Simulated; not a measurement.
# An O vacancy in anatase TiO2, 107 atoms, charge +2, part 2 of 4

unnamed code, PAW. Earlier steps stand in the parts before.

### 3 HSE06 on the final geometry

File in.yaml:

```yaml
crystal:
  lattice:
    - [11.311282, 0.000005, -0.000027]
    - [0.000005, 11.311282, -0.000027]
    - [-0.000023, -0.000023, 9.548388]
  atoms:
    - { symbol: Ti, position: [0.000074, 0.999998, 0.999351] }
    - { symbol: Ti, position: [0.000250, 0.330196, 0.998683] }
    - { symbol: Ti, position: [0.000229, 0.669799, 0.998652] }
    - { symbol: Ti, position: [0.333718, 0.000003, 0.996044] }
    - { symbol: Ti, position: [0.333497, 0.327552, 0.996685] }
    - { symbol: Ti, position: [0.333486, 0.672445, 0.996648] }
    - { symbol: Ti, position: [0.667104, 0.000010, 0.000057] }
    - { symbol: Ti, position: [0.665654, 0.331284, 0.999123] }
    - { symbol: Ti, position: [0.665619, 0.668748, 0.999149] }
    - { symbol: Ti, position: [0.000337, 0.166016, 0.251100] }
    - { symbol: Ti, position: [0.006994, 0.500044, 0.241469] }
    - { symbol: Ti, position: [0.000413, 0.834058, 0.251084] }
    - { symbol: Ti, position: [0.333135, 0.165208, 0.249194] }
    - { symbol: Ti, position: [0.323953, 0.500036, 0.227330] }
    - { symbol: Ti, position: [0.333203, 0.834829, 0.249181] }
    - { symbol: Ti, position: [0.665513, 0.166577, 0.250804] }
    - { symbol: Ti, position: [0.686386, 0.500031, 0.239540] }
    - { symbol: Ti, position: [0.665602, 0.833511, 0.250804] }
    - { symbol: Ti, position: [0.166054, 0.000016, 0.749026] }
    - { symbol: Ti, position: [0.167661, 0.331046, 0.751000] }
    - { symbol: Ti, position: [0.167643, 0.668981, 0.750993] }
    - { symbol: Ti, position: [0.501200, 0.000011, 0.749352] }
    - { symbol: Ti, position: [0.500164, 0.331721, 0.750660] }
    - { symbol: Ti, position: [0.500164, 0.668340, 0.750614] }
    - { symbol: Ti, position: [0.833430, 0.000006, 0.750309] }
    - { symbol: Ti, position: [0.833610, 0.329328, 0.752240] }
    - { symbol: Ti, position: [0.833579, 0.670664, 0.752237] }
    - { symbol: Ti, position: [0.167550, 0.166323, 0.498578] }
    - { symbol: Ti, position: [0.143885, 0.499993, 0.512454] }
    - { symbol: Ti, position: [0.167593, 0.833674, 0.498575] }
    - { symbol: Ti, position: [0.499345, 0.166358, 0.499576] }
    - { symbol: Ti, position: [0.519804, 0.500007, 0.508614] }
    - { symbol: Ti, position: [0.499388, 0.833705, 0.499539] }
    - { symbol: Ti, position: [0.833042, 0.166218, 0.498560] }
    - { symbol: Ti, position: [0.831323, 0.500003, 0.512273] }
    - { symbol: Ti, position: [0.833105, 0.833788, 0.498557] }
    - { symbol: O, position: [0.998600, 0.000016, 0.208438] }
    - { symbol: O, position: [0.007107, 0.334112, 0.207912] }
    - { symbol: O, position: [0.007157, 0.665911, 0.207951] }
    - { symbol: O, position: [0.332980, 0.000016, 0.205365] }
    - { symbol: O, position: [0.327068, 0.331547, 0.201707] }
    - { symbol: O, position: [0.327084, 0.668478, 0.201752] }
    - { symbol: O, position: [0.665981, 0.000011, 0.208759] }
    - { symbol: O, position: [0.659296, 0.336119, 0.208694] }
    - { symbol: O, position: [0.659214, 0.663919, 0.208650] }
    - { symbol: O, position: [0.000423, 0.170925, 0.458123] }
    - { symbol: O, position: [0.993656, 0.499981, 0.460910] }
    - { symbol: O, position: [0.000441, 0.829180, 0.458143] }
    - { symbol: O, position: [0.333485, 0.166017, 0.456249] }
    - { symbol: O, position: [0.333495, 0.834022, 0.456243] }
    - { symbol: O, position: [0.666027, 0.167978, 0.457549] }
    - { symbol: O, position: [0.670703, 0.500036, 0.448328] }
    - { symbol: O, position: [0.666035, 0.832049, 0.457528] }
    - { symbol: O, position: [0.999225, 0.166510, 0.042901] }
    - { symbol: O, position: [0.005516, 0.500027, 0.043131] }
    - { symbol: O, position: [0.999221, 0.833523, 0.042911] }
    - { symbol: O, position: [0.335540, 0.165036, 0.039215] }
    - { symbol: O, position: [0.333553, 0.500031, 0.033422] }
    - { symbol: O, position: [0.335528, 0.834992, 0.039215] }
    - { symbol: O, position: [0.668742, 0.167002, 0.043614] }
    - { symbol: O, position: [0.671410, 0.500020, 0.039796] }
    - { symbol: O, position: [0.668799, 0.833053, 0.043593] }
    - { symbol: O, position: [0.999999, 0.999945, 0.792330] }
    - { symbol: O, position: [0.999727, 0.332412, 0.791808] }
    - { symbol: O, position: [0.999726, 0.667582, 0.791834] }
    - { symbol: O, position: [0.333240, 0.999995, 0.790175] }
    - { symbol: O, position: [0.333551, 0.332301, 0.790351] }
    - { symbol: O, position: [0.333552, 0.667642, 0.790360] }
    - { symbol: O, position: [0.667331, 0.999979, 0.792233] }
    - { symbol: O, position: [0.666979, 0.331971, 0.793043] }
    - { symbol: O, position: [0.666970, 0.667966, 0.793015] }
    - { symbol: O, position: [0.166629, 0.164163, 0.292259] }
    - { symbol: O, position: [0.175224, 0.500016, 0.312682] }
    - { symbol: O, position: [0.166636, 0.835840, 0.292238] }
    - { symbol: O, position: [0.499305, 0.167559, 0.291539] }
    - { symbol: O, position: [0.457220, 0.499999, 0.332925] }
    - { symbol: O, position: [0.499320, 0.832468, 0.291536] }
    - { symbol: O, position: [0.833106, 0.170023, 0.292171] }
    - { symbol: O, position: [0.840253, 0.500033, 0.283851] }
    - { symbol: O, position: [0.833126, 0.829933, 0.292176] }
    - { symbol: O, position: [0.166497, 0.000054, 0.956276] }
    - { symbol: O, position: [0.166890, 0.330506, 0.956028] }
    - { symbol: O, position: [0.166890, 0.669594, 0.956010] }
    - { symbol: O, position: [0.501140, 0.000037, 0.956184] }
    - { symbol: O, position: [0.500277, 0.332816, 0.957984] }
    - { symbol: O, position: [0.500272, 0.667280, 0.957965] }
    - { symbol: O, position: [0.833503, 0.000064, 0.957066] }
    - { symbol: O, position: [0.834119, 0.333606, 0.959022] }
    - { symbol: O, position: [0.834115, 0.666449, 0.959029] }
    - { symbol: O, position: [0.166860, 0.000016, 0.540596] }
    - { symbol: O, position: [0.177327, 0.337079, 0.541463] }
    - { symbol: O, position: [0.177207, 0.662950, 0.541432] }
    - { symbol: O, position: [0.499887, 0.000006, 0.541029] }
    - { symbol: O, position: [0.495696, 0.335072, 0.543833] }
    - { symbol: O, position: [0.495655, 0.664955, 0.543879] }
    - { symbol: O, position: [0.834047, 0.000007, 0.540663] }
    - { symbol: O, position: [0.830806, 0.333643, 0.543519] }
    - { symbol: O, position: [0.830880, 0.666361, 0.543512] }
    - { symbol: O, position: [0.164378, 0.166922, 0.705435] }
    - { symbol: O, position: [0.160715, 0.500010, 0.712610] }
    - { symbol: O, position: [0.164445, 0.833081, 0.705439] }
    - { symbol: O, position: [0.501176, 0.166519, 0.706694] }
    - { symbol: O, position: [0.501988, 0.499987, 0.711582] }
    - { symbol: O, position: [0.501181, 0.833510, 0.706727] }
    - { symbol: O, position: [0.833637, 0.166150, 0.707384] }
    - { symbol: O, position: [0.831996, 0.499999, 0.708822] }
    - { symbol: O, position: [0.833629, 0.833835, 0.707367] }
  symmetry: { detect: false }
kpoints:
  mp_grid: { grid: [1, 1, 1], shift: [0.25, 0.25, 0.25] }
hamiltonian:
  xc: hse06
total_charge: 2
scf:
  occupations: { method: fermi_dirac, width: 0.01 }
output:
  forces: true
  eigenvalues: true
  populations: true
  charged_corrections: { epsilon: 40 }
  eigenstates: { kpoints: [[0.25, 0.25, 0.25]], e_range: [-6.0, 6.0], localisation: true }
  write_density: true
  write_potential: true
  elf: true
  volumetric_format: npy
```

Started as:

```
dft run in.yaml --threads 4 --pin off --max-ram 42750MiB --runs-dir r --events-out ev --progress --plain --backend cuda --devices 0, --max-vram 37GiB
```

The program printed:

```text
Pseudopotentials: kind: paw
Functional definition: HSE06
  parameter a = 0.25
  parameter omega = 0.11/bohr
  exchange = pbe_x - a*pbe_x_sr(omega) + a*exact_x_sr(omega)
  correlation = pbe_c
Crystal: 107 atoms, lattice volume = 1221.669 Å³
Basis set: ecut = 420 eV, 23803 PW (Γ), exchange–correlation on 160×160×128 points (8 copies of the dense FFT grid, shifted against one another)
Bands: 535, of which v1, the nominal top of the filled ones, is band 428 counted from 1 (427 counted from 0)
Symmetry: 1 space group operations
k-points: 1
Non-local potential: Ti, projectors of the file, l = 0: 3, l = 1: 2, l = 2: 3, l = 3: 1
Non-local potential: O, projectors of the file, l = 0: 2, l = 1: 2, l = 2: 1
PAW form: soft (Blöchl's): semilocal exchange-correlation on the pseudo side does not see the compensation charge
PAW frozen core: Ti, regenerated for the run's functional, and the local potential with it (the file was generated under x = pbe(κ = 0.804, μ = 0.2195149727645171), c = pbe(β = 0.06672455060314922))
PAW frozen core: O, regenerated for the run's functional, and the local potential with it (the file was generated under x = pbe(κ = 0.804, μ = 0.2195149727645171), c = pbe(β = 0.06672455060314922))
PAW one-centre angular grid: Ti, 590 points (default); XC on 64 Gauss nodes
PAW one-centre angular grid: O, 110 points (default); XC on 96 Gauss nodes
Initial density: superposition of atomic densities (neutral atoms scaled as one to the charged cell's electrons: chi_scale 0, normalization atom), corrected by the library's trained network
Initial wavefunctions: pseudopotential atomic-orbital guess
Functional: x = pbe(κ = 0.804, μ = 0.2195149727645171), c = pbe(β = 0.06672455060314922), warm-up for x = pbe(κ = 0.804, μ = 0.2195149727645171) + 0.25 (exact − pbe) at short range (hse, ω = 0.20786987370883472 Å⁻¹), c = pbe(β = 0.06672455060314922); HSE06 as pw.x's `hse` composes it (authors' and Libxc's form: `xc: wpbeh`)
SCF iter   1: F=—  HF=-130444.714166 eV  |F-HF|=—  |Δ(HF+E_count)|=         —  Δρ=5.07e-3  dr2=2.22e-1  ethr=1.77e-3  ⟨swp⟩=5.0  Hψ=2208  notcnv=0
preconditioner: auto → none  [insulator: Δε(μ)=2.595 eV  Ē_g=9.686 eV  σ=0.010 eV  W_gap=1.00  n_scr=346 (ndim 8)  ℏωp=25.3 eV  f_vac=0.105  D(μ)=0.00/eV (n_scr^D=0)]
SCF iter   2: F=—  HF=-130444.718461 eV  |F-HF|=—  |Δ(HF+E_count)|=   4.30e-3  Δρ=2.70e-3  dr2=1.32e-1  ethr=2.60e-5  ⟨swp⟩=9.0  Hψ=1816  notcnv=0  defer=3
SCF iter   3: F=—  HF=-130444.716524 eV  |F-HF|=—  |Δ(HF+E_count)|=   1.94e-3  Δρ=1.90e-3  dr2=8.09e-2  ethr=1.54e-5  ⟨swp⟩=9.0  Hψ=1690  notcnv=0  defer=3
SCF iter   4: F=—  HF=-130444.708048 eV  |F-HF|=—  |Δ(HF+E_count)|=   8.48e-3  Δρ=9.52e-4  dr2=1.12e-2  ethr=9.46e-6  ⟨swp⟩=12.0  Hψ=1214  notcnv=0  defer=2
SCF iter   5: F=—  HF=-130444.710011 eV  |F-HF|=—  |Δ(HF+E_count)|=   1.96e-3  Δρ=4.46e-4  dr2=2.40e-3  ethr=1.30e-6  ⟨swp⟩=10.0  Hψ=1657  notcnv=0  defer=1
SCF iter   6: F=-130444.710132 eV  HF=-130444.710364 eV  |F-HF|=2.32e-4  |Δ(HF+E_count)|=   3.53e-4  Δρ=1.57e-4  dr2=3.76e-4  ethr=2.80e-7  ⟨swp⟩=7.0  Hψ=1400  notcnv=0  defer=2
SCF 1 stopped early in 6 iterations: F = -130444.710132 eV  dr2 = 3.76e-4
Initial density: handed on by an earlier stage of this run
Initial wavefunctions: those handed on with the density
Functional: x = pbe(κ = 0.804, μ = 0.2195149727645171) + 0.25 (exact − pbe) at short range (hse, ω = 0.20786987370883472 Å⁻¹), c = pbe(β = 0.06672455060314922); HSE06 as pw.x's `hse` composes it (authors' and Libxc's form: `xc: wpbeh`)
Exchange kernel: α = 0.2500, screened, ω = 0.2079 Å⁻¹, Wigner–Seitz truncation, v(0) = 932.1254 eV·Å³, q-mesh 1×1×1, nearest image of the exchange supercell L = 9.55 Å, pair-density grid 60×60×48, without the augmentation charges, whose exchange is taken in its separable form (sized by the pseudopotential files, 80×80×64 at the most), smooth part of the exchange summed in real space on grids 56×64 [...]
Frozen-core exchange: fock
SCF iter   1: F=—  HF=-130422.892894 eV  |F-HF|=—  |Δ(HF+E_count)|=         —  Δρ=3.28e-2  dr2=1.81e1  ethr=4.40e-7  ⟨swp⟩=7.0  Hψ=3041  notcnv=0
preconditioner: auto → none  [insulator: Δε(μ)=4.910 eV  Ē_g=12.697 eV  σ=0.010 eV  W_gap=1.00  n_scr=346 (ndim 8)  ℏωp=25.3 eV  f_vac=0.108  D(μ)=0.00/eV (n_scr^D=0)]
SCF iter   2: F=—  HF=-130420.473361 eV  |F-HF|=—  |Δ(HF+E_count)|=    2.42e0  Δρ=3.20e-2  dr2=1.22e1  ethr=4.40e-7  ⟨swp⟩=6.0  Hψ=2926  notcnv=0
SCF iter   3: F=—  HF=-130417.930521 eV  |F-HF|=—  |Δ(HF+E_count)|=    2.54e0  Δρ=4.51e-3  dr2=3.34e-1  ethr=4.40e-7  ⟨swp⟩=6.0  Hψ=2592  notcnv=0
SCF iter   4: F=—  HF=-130418.776545 eV  |F-HF|=—  |Δ(HF+E_count)|=   8.46e-1  Δρ=4.17e-3  dr2=2.96e-1  ethr=4.40e-7  ⟨swp⟩=6.0  Hψ=2461  notcnv=0
[... 5 lines left out ...]
SCF 2 stopped early in 8 iterations: F = -130418.707862 eV  dr2 = 1.31e-4
  Residual-converged pass: ⟨swp⟩=3.0  Hψ=1379  notcnv=0  max |occ|·‖R‖ = 5.2e-6 eV (tolerance 6.7e-6 eV)  dr2=1.31e-4  dr2_onsite=1.22e-6  max |Δocc| = 0.0e0
hybrid outer 1: dexx = +9.533e-1 eV, tail = 1.70e-3 eV
[... 1 line left out ...]
preconditioner: auto → none  [insulator: Δε(μ)=4.143 eV  Ē_g=11.978 eV  σ=0.010 eV  W_gap=1.00  n_scr=346 (ndim 8)  ℏωp=25.3 eV  f_vac=0.110  D(μ)=0.00/eV (n_scr^D=0)]
[... 1 line left out ...]
SCF iter   3: F=—  HF=-130418.692945 eV  |F-HF|=—  |Δ(HF+E_count)|=   8.08e-5  Δρ=4.60e-5  dr2=1.86e-5  ethr=2.83e-9  ⟨swp⟩=7.0  Hψ=1883  notcnv=0
SCF iter   4: F=—  HF=-130418.692940 eV  |F-HF|=—  |Δ(HF+E_count)|=   4.47e-6  Δρ=1.15e-5  dr2=1.71e-6  ethr=2.08e-9  ⟨swp⟩=4.0  Hψ=1156  notcnv=0
SCF iter   5: F=—  HF=-130418.692945 eV  |F-HF|=—  |Δ(HF+E_count)|=   4.54e-6  Δρ=1.20e-5  dr2=1.89e-6  ethr=1.40e-10  ⟨swp⟩=10.0  Hψ=1869  notcnv=0
SCF iter   6: F=—  HF=-130418.692945 eV  |F-HF|=—  |Δ(HF+E_count)|=   3.86e-7  Δρ=3.98e-6  dr2=3.17e-7  ethr=1.40e-10  ⟨swp⟩=4.0  Hψ=1240  notcnv=0
SCF iter   7: F=—  HF=-130418.692945 eV  |F-HF|=—  |Δ(HF+E_count)|=   6.46e-8  Δρ=1.43e-6  dr2=4.30e-8  ethr=3.32e-11  ⟨swp⟩=3.0  Hψ=1119  notcnv=0
SCF iter   8: F=—  HF=-130418.692945 eV  |F-HF|=—  |Δ(HF+E_count)|=   3.33e-7  Δρ=2.38e-6  dr2=6.78e-8  ethr=6.50e-12 (applied; sched 1.27e-12)  ⟨swp⟩=10.0  Hψ=1874  notcnv=0  defer=2
SCF iter   9: F=-130418.692945 eV  HF=-130418.692945 eV  |F-HF|=4.10e-9  |Δ(HF+E_count)|=   1.46e-8  Δρ=6.98e-7  dr2=1.14e-8  ethr=1.26e-11 (applied; sched 1.27e-12)  ⟨swp⟩=3.0  Hψ=1040  notcnv=0
SCF 3 converged in 9 iterations: F = -130418.692945 eV  dr2 = 1.14e-8
  Residual-converged pass: ⟨swp⟩=3.0  Hψ=1039  notcnv=0  max |occ|·‖R‖ = 2.3e-6 eV (tolerance 3.3e-6 eV)  dr2=1.16e-8  dr2_onsite=3.62e-10  max |Δocc| = 0.0e0
[... from here the SCF cycle lines were not kept, up to the last twenty ...]
hybrid outer 2: dexx = +1.144e-4 eV, tail = 4.08e-7 eV, Δε = 9.79e-3 eV (about 1.61e-4 eV left of the loop's levels), ΔF = 3.41e-2 eV/Å (tail 2.48e-3)
[... 4 lines left out ...]
SCF 4 converged in 3 iterations: F = -130418.692950 eV  dr2 = 9.80e-9
  Residual-converged pass: ⟨swp⟩=3.0  Hψ=965  notcnv=0  max |occ|·‖R‖ = 2.1e-6 eV (tolerance 2.2e-6 eV)  dr2=9.90e-9  dr2_onsite=6.92e-10  max |Δocc| = 0.0e0
hybrid outer 3: dexx = +7.095e-8 eV, tail = 2.12e-8 eV, Δε = 6.77e-5 eV (about 1.50e-5 eV left of the loop's levels), ΔF = 2.45e-4 eV/Å (tail 2.30e-4)
NSCF: frozen V_eff on 1 k-points
hybrid SCF converged: 3 outer / 20 inner (+6 warm-up), last move |dexx| = 7.09e-8 eV, tail = 2.12e-8 eV
Stability not checked: this state was not tested for a lower state beside it, because the functional holds exact exchange (a hybrid, or Hartree-Fock), whose exchange loop this test does not read (fock_operator; see scf.lower_state_search)
Free energy (F): -130418.692951 eV
Harris-Foulkes:  -130418.692951 eV  (|F-HF|=7.86e-9)
Internal energy: -130418.692951 eV  (E = F + TS)
E sigma→0 (E₀):  -130418.692951 eV
Fermi energy:    8.279370 eV
--- Per-component energies (eV) ---
  E_band       = -10282.999681
  E_kinetic    = 22327.057090
  E_local      = -64334.220471  (includes V_loc(G=0)·N_el)
  E_nonlocal   = 3291.105877
  E_hartree    = 24936.233120
  E_xc         = -7069.432010
  E_vxc        = -8873.543187  (∫ρ·V_xc dr)
  E_exx        = -2806.404630  (= α·E_x^exact, valence–valence)
  E_paw        = -47701.847558  (= ΣΔE_a)
  E_vpaw       = -6953.241402  (= ΣTr[D̂ρ^β])
  E_aug_tail   = 0.176690  (compensation charges beyond the density's cutoff)
  E_ewald      = -59053.278445
  E_core_change = -8.082620  (= ΣΔE_core)
  E_smearing   = -0.000000  (= −TS)
  E_closure    = 0.000006  (closes the sum)
  E_deformation_potential = 34.591050  (in the stress; not in F)
  Σ components = -130418.692951   (vs F -130418.692951, Δ=0.00e0)
--- Forces (eV/Å), atoms counted from 1 ---
  atom   1  Ti    -0.00960603     0.00047848    -0.01234242
  atom   2  Ti    -0.00110569    -0.03788715     0.00150236
[... 11 atoms left out ...]
  atom  14  Ti     0.13188601     0.00070416     0.02696745
[... 2 atoms left out ...]
  atom  17  Ti     0.18915698    -0.00008921    -0.07928746
[... 11 atoms left out ...]
  atom  29  Ti    -0.14956773    -0.00003575     0.03413476
[... 2 atoms left out ...]
  atom  32  Ti    -0.02034782    -0.00008831    -0.08258109
[... 9 atoms left out ...]
  atom  42  O      0.01320712    -0.05088303    -0.19685986
[... 12 atoms left out ...]
  atom  55  O      0.00250699    -0.00054100     0.21861331
[... 2 atoms left out ...]
  atom  58  O     -0.03170884    -0.00012357     0.26946661
[... 2 atoms left out ...]
  atom  61  O     -0.00307059    -0.00003433     0.21135985
[... 11 atoms left out ...]
  atom  73  O      0.03435270    -0.00061382     0.06764545
[... 2 atoms left out ...]
  atom  76  O     -0.08356261     0.00006855     0.11781404
[... 14 atoms left out ...]
  atom  91  O     -0.06683333     0.12994741     0.12414574
  atom  92  O     -0.06343595    -0.12962120     0.12497621
[... 1 atom left out ...]
  atom  94  O      0.04497300     0.08693421     0.15473817
  atom  95  O      0.04574001    -0.08694900     0.15239942
[... 4 atoms left out ...]
  atom 100  O     -0.00426526    -0.00076617    -0.22410902
[... 2 atoms left out ...]
  atom 103  O      0.03218510     0.00088542    -0.20269633
[... 2 atoms left out ...]
  atom 106  O     -0.00317198     0.00034304    -0.23700410
[... 1 atom left out ...]
  max |Σ_I F_I| component: 1.50e-4 eV/Å
--- Charged-cell corrections in eV (Makov–Payne, q = +2.000 e, ε = 40.000) ---
  F (periodic)     = -130418.692951  (uncorrected; the corrections below are reported, never added to it)
  E_corr1          = +0.189238  (monopole, q²α_M/2εL)
  F Makov-Payne    = -130418.503713  (F + E_corr1; no measured alignment; for a localised charge, not one spread in a band: unchecked)
--- Band table (eV) ---
[... 1 line left out ...]
--- Löwdin populations: 107 sites ---
  site symbol       q [e]
     0     Ti     10.4419
     1     Ti     10.4477
[... 11 atoms left out ...]
    13     Ti     10.4884
[... 14 atoms left out ...]
    28     Ti     10.4931
[... 2 atoms left out ...]
    31     Ti     10.4912
[... 40 atoms left out ...]
    72      O      6.7305
[... 2 atoms left out ...]
    75      O      6.6811
[... 14 atoms left out ...]
    90      O      6.7412
    91      O      6.7412
[... 1 atom left out ...]
    93      O      6.7296
    94      O      6.7298
[... 12 atoms left out ...]
  spilling = 0.003935 (of n_electrons = 856.000000)
```

It took 84 s on 1 × NVIDIA H100 80GB HBM3 with 4 threads of AMD EPYC 7R13, shared host; peak host memory 4.5 GiB.

Top filled level 6.209 eV, lowest empty level 10.349 eV: 4.14 eV apart at the single k point (¼, ¼, ¼). This point lies off Γ, so the spacing can exceed the gap by much.

The states next to the gap (eigenstates.tsv), from the top filled level:

```tsv
level (eV)	spin	filling	atoms sharing it	main element	its share	largest atom
-0.19	both	2.00	52.6	O	0.95	–
-0.16	both	2.00	34.2	O	0.96	–
-0.14	both	2.00	38.5	O	0.96	–
-0.13	both	2.00	38.2	O	0.95	–
-0.04	both	2.00	59.0	O	0.95	–
0.00	both	2.00	63.9	O	0.95	–
4.14	both	0.00	53.0	Ti	0.79	–
4.27	both	0.00	49.1	Ti	0.81	–
```

The largest force by HSE06 is 0.27 eV/Å, on O58: the geometry is not this level's minimum.

Density in a lattice plane of the grid's cell (edges 11.31 and 9.55 Å, at 0.500 of the third edge), which holds Ti and O.

Ten even steps from ' ' (0.01 e/Å³) to '@' (9.80 e/Å³):
```
                                                
                                                
                                                
      ::==..          ..++::          ..==..    
      --**::          ::**--          --**::    
                                        ..      
      ====              ====          ::++::    
==..::@@%%..          ::@@%%....--..  **@@++  ::
**::  ....              ....  ::##==    ..    --
        ::..        ..==..      ..              
::..  ::##==        --**::      ....  ..++--    
@@##    ......**@@--          ::@@@@::..++--  ==
++::          ++##::            ====          ..
..                                              
**--          ::**::          ::**--          ::
==::          ::++::          ..==::          ..
```
Columns run along the first of these edges and rows up along the second, over one cell in 24 and 16 even steps from the bottom left corner. Atoms in the plane (fractional): Ti at (0.01, 0.24), Ti at (0.32, 0.23), Ti at (0.69, 0.24), Ti at (0.14, 0.51), Ti at (0.52, 0.51), Ti at (0.83, 0.51), O at (0.99, 0.46), O at (0.67, 0.45), O at (0.01, 0.04), O at (0.33, 0.03), O at (0.67, 0.04), O at (0.18, 0.31), O at (0.46, 0.33), O at (0.84, 0.28), O at (0.16, 0.71), O at (0.50, 0.71), O at (0.83, 0.71).

ELF in the same plane.

Values, 10 rows by 12 columns:
```
0.15 0.02 0.01 0.02 0.23 0.02 0.01 0.01 0.17 0.02 0.01 0.01
0.00 0.31 0.76 0.20 0.00 0.22 0.76 0.26 0.00 0.23 0.74 0.20
0.00 0.73 0.38 0.62 0.00 0.67 0.30 0.71 0.01 0.69 0.33 0.66
0.20 0.07 0.24 0.10 0.00 0.13 0.23 0.06 0.10 0.07 0.29 0.06
0.70 0.41 0.29 0.04 0.01 0.05 0.16 0.36 0.80 0.26 0.03 0.27
0.82 0.12 0.51 0.46 0.10 0.77 0.50 0.22 0.77 0.32 0.17 0.22
0.67 0.21 0.41 0.46 0.58 0.80 0.82 0.05 0.60 0.22 0.43 0.50
0.48 0.16 0.55 0.28 0.29 0.06 0.26 0.03 0.53 0.29 0.76 0.12
0.80 0.65 0.01 0.45 0.77 0.53 0.00 0.54 0.81 0.55 0.01 0.44
0.75 0.63 0.01 0.61 0.67 0.62 0.00 0.53 0.73 0.63 0.00 0.48
```
Columns run along the first of these edges and rows up along the second, over one cell in 12 and 10 even steps from the bottom left corner. Atoms in the plane (fractional): Ti at (0.01, 0.24), Ti at (0.32, 0.23), Ti at (0.69, 0.24), Ti at (0.14, 0.51), Ti at (0.52, 0.51), Ti at (0.83, 0.51), O at (0.99, 0.46), O at (0.67, 0.45), O at (0.01, 0.04), O at (0.33, 0.03), O at (0.67, 0.04), O at (0.18, 0.31), O at (0.46, 0.33), O at (0.84, 0.28), O at (0.16, 0.71), O at (0.50, 0.71), O at (0.83, 0.71).

Both are smooth fields of the valence electrons: close to the nuclei they are not physical.

Outside the cores ELF peaks at 0.85 in the shell around O, 0.6 Å from O; 0.84 on the O–Ti line, 0.7 Å from O; 0.84 beside O, off the lines to its neighbours, 0.7 Å from O.

(Part 2 of 4 ends here.)
